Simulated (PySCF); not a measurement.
# MP2/ma-def2-SVP run of C2H6ClNSi (SMILES C=CN[SiH2]Cl)

What is the vertical ionisation energy of C2H6ClNSi at MP2/ma-def2-SVP? 

Program for the calculation: PySCF 2.14.0.

## Step 1: The system as given

C2H6ClNSi: 11 atoms, total charge 0, spin state singlet. As SMILES, `C=CN[SiH2]Cl`. The shape is that of a PBE0-D4/def2-TZVP optimisation. This is one conformer, not always the lowest.

Bond lengths: C1–C2 1.330 Å, C2–N3 1.387 Å, N3–Si4 1.712 Å, Si4–Cl5 2.062 Å, C1–H6 1.080 Å, C1–H7 1.085 Å, C2–H8 1.087 Å, N3–H9 1.010 Å, Si4–H10 1.477 Å, Si4–H11 1.478 Å. Some angles: C1–C2–N3 126.2°, C2–N3–Si4 125.4°, N3–Si4–Cl5 114.0°, C1–C2–H8 120.0°, N3–C2–H8 113.8°, C2–C1–H6 120.2°, C2–C1–H7 122.0°, C2–N3–H9 114.3°, Si4–N3–H9 119.0°, N3–Si4–H10 107.6°.

## Step 2: A single-point energy at MP2/ma-def2-SVP

File job.py:

```python
# C=CN[SiH2]Cl
from pyscf import gto, mp

mol = gto.M(
    atom=[
    ('C', (0.281900, 2.050400, 0.644700)),
    ('C', (-0.164600, 0.953500, 0.039600)),
    ('N', (0.494200, -0.264700, -0.038900)),
    ('Si', (-0.196000, -1.732800, -0.584600)),
    ('Cl', (-1.342800, -2.696800, 0.832700)),
    ('H', (-0.304700, 2.957600, 0.626700)),
    ('H', (1.232900, 2.073400, 1.165800)),
    ('H', (-1.124900, 0.965800, -0.469700)),
    ('H', (1.379100, -0.290600, 0.446900)),
    ('H', (0.911900, -2.646300, -0.931400)),
    ('H', (-1.101500, -1.426300, -1.711300)),
],
    basis='ma-def2-svp',
    charge=0,
    max_memory=1860,
    verbose=4,
)

myscf = mol.RHF()
myscf.conv_tol = 1e-10
myscf.kernel()
if not myscf.converged:
    myscf = myscf.newton().run(myscf.mo_coeff, myscf.mo_occ)

pt = mp.MP2(myscf, frozen=13).run()
energy = pt.e_tot
print('E = %.10f Eh' % energy)
```

Command:

```sh
$ OMP_NUM_THREADS=1 python job.py
```

Output:

```text
PySCF version 2.14.0

[INPUT] num. atoms = 11
[INPUT] num. electrons = 56
[INPUT] charge = 0
[INPUT] spin (= nelec alpha-beta = 2S) = 0
[INPUT] symmetry False subgroup None
[INPUT] Mole.unit = angstrom
[INPUT] Symbol           X                Y                Z      unit          X                Y                Z       unit  Magmom
[INPUT]  1 C      0.281900000000   2.050400000000   0.644700000000 AA    0.532713794515   3.874694445808   1.218306432507 Bohr   0.0
[INPUT]  2 C     -0.164600000000   0.953500000000   0.039600000000 AA   -0.311048920103   1.801853859773   0.074833154533 Bohr   0.0
[INPUT]  3 N      0.494200000000  -0.264700000000  -0.038900000000 AA    0.933902650760  -0.500210505172  -0.073510346246 Bohr   0.0
[INPUT]  4 Si    -0.196000000000  -1.732800000000  -0.584600000000 AA   -0.370386320415  -3.274517428646  -1.104733892421 Bohr   0.0
[INPUT]  5 Cl    -1.342800000000  -2.696800000000   0.832700000000 AA   -2.537524240066  -5.096213412727   1.573574943925 Bohr   0.0
[INPUT]  6 H     -0.304700000000   2.957600000000   0.626700000000 AA   -0.575799550155   5.589053986014   1.184291362265 Bohr   0.0
[INPUT]  7 H      1.232900000000   2.073400000000   1.165800000000 AA    2.329843338976   3.918158146673   2.203042716018 Bohr   0.0
[INPUT]  8 H     -1.124900000000   0.965800000000  -0.469700000000 AA   -2.125752917523   1.825097491105  -0.887604360708 Bohr   0.0
[INPUT]  9 H      1.379100000000  -0.290600000000   0.446900000000 AA    2.606121298388  -0.549154411799   0.844518605068 Bohr   0.0
[INPUT] 10 H      0.911900000000  -2.646300000000  -0.931400000000 AA    1.723241252991  -5.000782243437  -1.760090912420 Bohr   0.0
[INPUT] 11 H     -1.101500000000  -1.426300000000  -1.711300000000 AA   -2.081533326208  -2.695316371467  -3.233888316968 Bohr   0.0

nuclear repulsion = 268.30103077922
number of shells = 56
number of NR pGTOs = 188
number of NR cGTOs = 110
basis = ma-def2-svp
ecp = {}

******** <class 'pyscf.scf.hf.RHF'> ********
method = RHF
initial guess = minao
damping factor = 0
level_shift factor = 0
DIIS = <class 'pyscf.scf.diis.CDIIS'>
diis_start_cycle = 1
diis_space = 8
diis_damp = 0
SCF conv_tol = 1e-10
SCF conv_tol_grad = None
SCF max_cycles = 50
direct_scf = True
direct_scf_tol = 1e-13
Set gradient conv threshold to 1e-05
Initial guess from minao.
init E= -882.47620413376
  HOMO = -0.211622748481681  LUMO = 0.0455098240136507  gap/eV = 6.99693
cycle= 1 E= -881.754766053543  delta_E= 0.721  |g|= 0.418  |ddm|= 3.31
  HOMO = -0.349700872880501  LUMO = 0.0437100161347446  gap/eV = 10.70526
cycle= 2 E= -881.815330474302  delta_E= -0.0606  |g|= 0.157  |ddm|= 0.837
  HOMO = -0.331139261243384  LUMO = 0.0522484287892175  gap/eV = 10.43251
cycle= 3 E= -881.822474215117  delta_E= -0.00714  |g|= 0.0553  |ddm|= 0.292
  HOMO = -0.3327114643605  LUMO = 0.0522297438821178  gap/eV = 10.47478
cycle= 4 E= -881.823549672307  delta_E= -0.00108  |g|= 0.0154  |ddm|= 0.109
  HOMO = -0.332953047198309  LUMO = 0.0521506007583081  gap/eV = 10.47920
cycle= 5 E= -881.82361759336  delta_E= -6.79e-05  |g|= 0.003  |ddm|= 0.0245
  HOMO = -0.333294639662936  LUMO = 0.0521159273032925  gap/eV = 10.48756
cycle= 6 E= -881.823624671861  delta_E= -7.08e-06  |g|= 0.00121  |ddm|= 0.0111
  HOMO = -0.333175371389109  LUMO = 0.0521596072214363  gap/eV = 10.48550
cycle= 7 E= -881.823625650721  delta_E= -9.79e-07  |g|= 0.000467  |ddm|= 0.00439
  HOMO = -0.333222419982935  LUMO = 0.0521662067746389  gap/eV = 10.48696
cycle= 8 E= -881.823625775213  delta_E= -1.24e-07  |g|= 0.000124  |ddm|= 0.00157
  HOMO = -0.33322183104439  LUMO = 0.0521688091286387  gap/eV = 10.48701
cycle= 9 E= -881.823625787136  delta_E= -1.19e-08  |g|= 3.92e-05  |ddm|= 0.000479
  HOMO = -0.333219450988078  LUMO = 0.0521697084907333  gap/eV = 10.48697
cycle= 10 E= -881.823625788079  delta_E= -9.43e-10  |g|= 1.25e-05  |ddm|= 0.000116
  HOMO = -0.33322174034233  LUMO = 0.0521698991277195  gap/eV = 10.48704
cycle= 11 E= -881.823625788196  delta_E= -1.17e-10  |g|= 3.56e-06  |ddm|= 4.46e-05
  HOMO = -0.333221094875511  LUMO = 0.052169943253348  gap/eV = 10.48702
cycle= 12 E= -881.823625788205  delta_E= -9.32e-12  |g|= 9.36e-07  |ddm|= 1.16e-05
  HOMO = -0.333221355115727  LUMO = 0.0521699557720856  gap/eV = 10.48703
Extra cycle  E= -881.823625788207  delta_E= -2.05e-12  |g|= 4.38e-07  |ddm|= 2.37e-06
converged SCF energy = -881.823625788207

******** <class 'pyscf.mp.mp2.RMP2'> ********
nocc = 15, nmo = 97
frozen orbitals 13
E(RMP2) = -882.451660718755  E_corr = -0.628034930547515
E(SCS-RMP2) = -882.441000254354  E_corr = -0.617374466146402
E_corr(same-spin) = -0.157231673666095
E_corr(oppo-spin) = -0.47080325688142
E = -882.4516607188 Eh
```

Run time: 4.5 s. Hardware: 1 thread of Intel Xeon Platinum 8259CL at 2.50GHz (Skylake/Cascade Lake), shared host; peak memory 0.33 GiB.

## Step 3: The doublet cation at the same level

File run.py:

```python
from pyscf import gto, scf, mp

mol = gto.M(
    atom=[
    ('C', (0.281900, 2.050400, 0.644700)),
    ('C', (-0.164600, 0.953500, 0.039600)),
    ('N', (0.494200, -0.264700, -0.038900)),
    ('Si', (-0.196000, -1.732800, -0.584600)),
    ('Cl', (-1.342800, -2.696800, 0.832700)),
    ('H', (-0.304700, 2.957600, 0.626700)),
    ('H', (1.232900, 2.073400, 1.165800)),
    ('H', (-1.124900, 0.965800, -0.469700)),
    ('H', (1.379100, -0.290600, 0.446900)),
    ('H', (0.911900, -2.646300, -0.931400)),
    ('H', (-1.101500, -1.426300, -1.711300)),
],
    max_memory=1860,
    charge=1,
    spin=1,
    basis='ma-def2-svp',
    verbose=3,
)

mf = scf.UHF(mol)
mf.conv_tol = 1e-10
mf.kernel()
if not mf.converged:
    mf = mf.newton().run(mf.mo_coeff, mf.mo_occ)

pt = mp.MP2(mf, frozen=13).run()
etot = pt.e_tot
print('E(%s) = %.9f' % ('MP2', etot))
```

Command:

```sh
$ OMP_NUM_THREADS=1 python run.py
```

Output:

```text
converged SCF energy = -881.54503880017  <S^2> = 0.82796625  2S+1 = 2.0765031
E(UMP2) = -882.135478302817  E_corr = -0.590439502646459
E(SCS-UMP2) = -882.125385107985  E_corr = -0.580346307815427
E(MP2) = -882.135478303
```

Run time: 8.1 s. Hardware: 1 thread of Intel Xeon Platinum 8259CL at 2.50GHz (Skylake/Cascade Lake), shared host; peak memory 0.34 GiB.

## Step 4: What came out

At MP2/ma-def2-SVP, 13 core orbitals frozen:

```
                                                                  quantity          value
                                           singlet C2H6ClNSi: total energy  -882.45166 Eh
                   singlet C2H6ClNSi: dipole moment (Hartree–Fock density)         1.73 D
                    singlet C2H6ClNSi: HOMO energy (Hartree–Fock orbitals)       -9.07 eV
                    singlet C2H6ClNSi: LUMO energy (Hartree–Fock orbitals)        1.42 eV
                  singlet C2H6ClNSi: HOMO–LUMO gap (Hartree–Fock orbitals)       10.49 eV
           singlet C2H6ClNSi: correlation energy (13 core orbitals frozen)     -628.0 mEh
                                              doublet cation: total energy  -882.13548 Eh
doublet cation: HOMO energy (Hartree–Fock orbitals) (highest over α and β)      -16.40 eV
 doublet cation: LUMO energy (Hartree–Fock orbitals) (lowest over α and β)       -6.28 eV
              doublet cation: correlation energy (13 core orbitals frozen)     -590.4 mEh
                         doublet cation: ⟨S²⟩ of the reference determinant          0.828
                        vertical ionisation energy (to the doublet cation)       8.604 eV
```

What this shows: The vertical ionisation energy comes to 8.60 eV (198 kcal/mol). Mulliken charges (singlet C2H6ClNSi) of the mean-field density run from -0.84 on N3 to +0.67 on Si4.
